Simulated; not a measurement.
**BFH4Si: interaction energy of a dimer with the counterpoise correction, by script**

How strongly do two molecules of BFH4Si bind, and how much of that is basis error? Aim: the interaction energy of a dimer with the counterpoise correction, for BFH4Si, run from a script. SMILES: FB[SiH3].

Program: an electronic-structure code through its Python package. Level of theory: PBE/def2-SVP. These are calculated values, not measurements.

## (1) The structure

Bond lengths: F1–B2 1.436 Å, B2–Si3 1.941 Å, B2–H4 1.207 Å, Si3–H5 1.494 Å, Si3–H6 1.501 Å, Si3–H7 1.417 Å. Angles: F1–B2–Si3 121.5°, F1–B2–H4 120.3°, Si3–B2–H4 118.0°, B2–Si3–H5 108.8°, B2–Si3–H6 109.0°, B2–Si3–H7 111.5°, H5–Si3–H6 108.0°, H5–Si3–H7 110.4°, H6–Si3–H7 109.0°.

No structure file is read: the coordinates are typed or built in the script.

## (2) The script

Input file dimer_bfh4si.py:

```python
"""Interaction energy of two BFH4Si molecules, with the counterpoise correction."""

import dft as az

FIRST = [
    ("F", (-1.0283, -1.5282, 1.2716)),
    ("B", (-0.221, -1.1004, 0.1643)),
    ("Si", (0.1269, 0.7791, -0.1705)),
    ("H", (0.3301, -1.9126, -0.5376)),
    ("H", (1.054, 0.8976, -1.3361)),
    ("H", (0.8102, 1.3716, 1.0271)),
    ("H", (-1.0716, 1.4927, -0.419)),
]
SECOND = [
    ("F", (2.2132, 1.0738, 4.7956)),
    ("B", (1.2948, 0.1923, 4.1319)),
    ("Si", (0.6238, -1.4105, 4.9959)),
    ("H", (0.8541, 0.4773, 3.0454)),
    ("H", (-0.3639, -2.0695, 4.0891)),
    ("H", (-0.0913, -1.024, 6.2574)),
    ("H", (1.6739, -2.3062, 5.3158)),
]

def energy(atoms, ghosts=()):
    molecule = az.Crystal.molecule()
    for symbol, xyz in atoms:
        molecule = molecule.atom(symbol, xyz)
    calc = (
        molecule.calculation()
        .basis(gaussian="def2-SVP")
        .functional("PBE")
    )
    deck = calc.input()
    if ghosts:
        deck = deck.set(az.key.basis.gaussian.ghost_atoms, [{"symbol": s, "position_ang": list(xyz)} for s, xyz in ghosts])
    return az.Session.from_dict(deck).plan().execute().report["free_energy_ev"]

# monomers in their own basis and in the basis of the dimer
both = energy(FIRST + SECOND)
alone = energy(FIRST) + energy(SECOND)
ghosted = energy(FIRST, SECOND) + energy(SECOND, FIRST)
print(f"dimer {both:.6f} eV")
print(f"interaction, uncorrected   {23.060548 * (both - alone):8.3f} kcal/mol")
print(f"interaction, counterpoise  {23.060548 * (both - ghosted):8.3f} kcal/mol")
print(f"basis-set superposition    {23.060548 * (alone - ghosted):8.3f} kcal/mol")
```

## (3) What the engine is handed

The package turns the script's settings into the engine's input (first run):

```yaml
crystal:
  periodic: [false, false, false]
  atoms:
    - { symbol: F, position_ang: [-1.0283, -1.5282, 1.2716] }
    - { symbol: B, position_ang: [-0.221, -1.1004, 0.1643] }
    - { symbol: Si, position_ang: [0.1269, 0.7791, -0.1705] }
    - { symbol: H, position_ang: [0.3301, -1.9126, -0.5376] }
    - { symbol: H, position_ang: [1.054, 0.8976, -1.3361] }
    - { symbol: H, position_ang: [0.8102, 1.3716, 1.0271] }
    - { symbol: H, position_ang: [-1.0716, 1.4927, -0.419] }
    - { symbol: F, position_ang: [2.2132, 1.0738, 4.7956] }
    - { symbol: B, position_ang: [1.2948, 0.1923, 4.1319] }
    - { symbol: Si, position_ang: [0.6238, -1.4105, 4.9959] }
    - { symbol: H, position_ang: [0.8541, 0.4773, 3.0454] }
    - { symbol: H, position_ang: [-0.3639, -2.0695, 4.0891] }
    - { symbol: H, position_ang: [-0.0913, -1.024, 6.2574] }
    - { symbol: H, position_ang: [1.6739, -2.3062, 5.3158] }
basis:
  gaussian:
    orbitals: def2-SVP
hamiltonian:
  xc: pbe
```

## (4) The run

Command:

```
> python dimer_bfh4si.py
```

The program printed:

```text
dimer -22645.603658 eV
interaction, uncorrected     -0.183 kcal/mol
interaction, counterpoise     0.625 kcal/mol
basis-set superposition       0.808 kcal/mol
```

It took 13 s on 1 thread of Arm Neoverse V2, shared host; peak memory 0.22 GiB.

## (5) What changed from run to run

The engine's inputs for some of the other runs:

Run 2, against run 1:

```diff
@@ -11,7 +10,0 @@
-    - { symbol: F, position_ang: [2.2132, 1.0738, 4.7956] }
-    - { symbol: B, position_ang: [1.2948, 0.1923, 4.1319] }
-    - { symbol: Si, position_ang: [0.6238, -1.4105, 4.9959] }
-    - { symbol: H, position_ang: [0.8541, 0.4773, 3.0454] }
-    - { symbol: H, position_ang: [-0.3639, -2.0695, 4.0891] }
-    - { symbol: H, position_ang: [-0.0913, -1.024, 6.2574] }
-    - { symbol: H, position_ang: [1.6739, -2.3062, 5.3158] }
```

Run 3, against run 1:

```diff
@@ -4,7 +3,0 @@
-    - { symbol: F, position_ang: [-1.0283, -1.5282, 1.2716] }
-    - { symbol: B, position_ang: [-0.221, -1.1004, 0.1643] }
-    - { symbol: Si, position_ang: [0.1269, 0.7791, -0.1705] }
-    - { symbol: H, position_ang: [0.3301, -1.9126, -0.5376] }
-    - { symbol: H, position_ang: [1.054, 0.8976, -1.3361] }
-    - { symbol: H, position_ang: [0.8102, 1.3716, 1.0271] }
-    - { symbol: H, position_ang: [-1.0716, 1.4927, -0.419] }
```

Run 4, against run 1:

```diff
@@ -11,7 +10,0 @@
-    - { symbol: F, position_ang: [2.2132, 1.0738, 4.7956] }
-    - { symbol: B, position_ang: [1.2948, 0.1923, 4.1319] }
-    - { symbol: Si, position_ang: [0.6238, -1.4105, 4.9959] }
-    - { symbol: H, position_ang: [0.8541, 0.4773, 3.0454] }
-    - { symbol: H, position_ang: [-0.3639, -2.0695, 4.0891] }
-    - { symbol: H, position_ang: [-0.0913, -1.024, 6.2574] }
-    - { symbol: H, position_ang: [1.6739, -2.3062, 5.3158] }
@@ -20,0 +14,8 @@
+    ghost_atoms:
+      - { symbol: F, position_ang: [2.2132, 1.0738, 4.7956] }
+      - { symbol: B, position_ang: [1.2948, 0.1923, 4.1319] }
+      - { symbol: Si, position_ang: [0.6238, -1.4105, 4.9959] }
+      - { symbol: H, position_ang: [0.8541, 0.4773, 3.0454] }
+      - { symbol: H, position_ang: [-0.3639, -2.0695, 4.0891] }
+      - { symbol: H, position_ang: [-0.0913, -1.024, 6.2574] }
+      - { symbol: H, position_ang: [1.6739, -2.3062, 5.3158] }
```

Lines on the test bed's own set-up are left out of the output.

## (6) Run by run

One row for each of the 5 runs:

```csv
run,system,ghost atoms,energy (eV),SCF cycles,CPU time (s)
1,B2F2H8Si2,not set,-22645.6037,15,4.1
2,BFH4Si,not set,-11322.7979,14,0.93
3,BFH4Si,not set,-11322.7978,14,0.93
4,BFH4Si,a list of 7,-11322.8259,16,3.2
5,BFH4Si,a list of 7,-11322.8048,16,3.2
```

Totals carry meaning only in balanced differences at one level of theory.

## (7) Summary of results

| quantity | value |
| --- | --- |
| interaction energy, uncorrected | -0.183 kcal/mol |
| interaction energy, counterpoise | 0.625 kcal/mol |
| runs compared | 5 |

The counterpoise correction turns the binding into repulsion: what looked like attraction was the basis set's error. Uncorrected it is -0.183 kcal/mol, with the counterpoise correction 0.625 kcal/mol; the difference, 0.81 kcal/mol, is the superposition error. The sign changes with the correction, so this basis doesn't settle it. The dimer is a generated trial pose of unrelaxed monomers, not a minimum, so the figure is no binding energy, and the basis set is small. This level lacks the dispersion part of the attraction (electrostatics and induction are there), which can decide the sign where the interaction is weak.
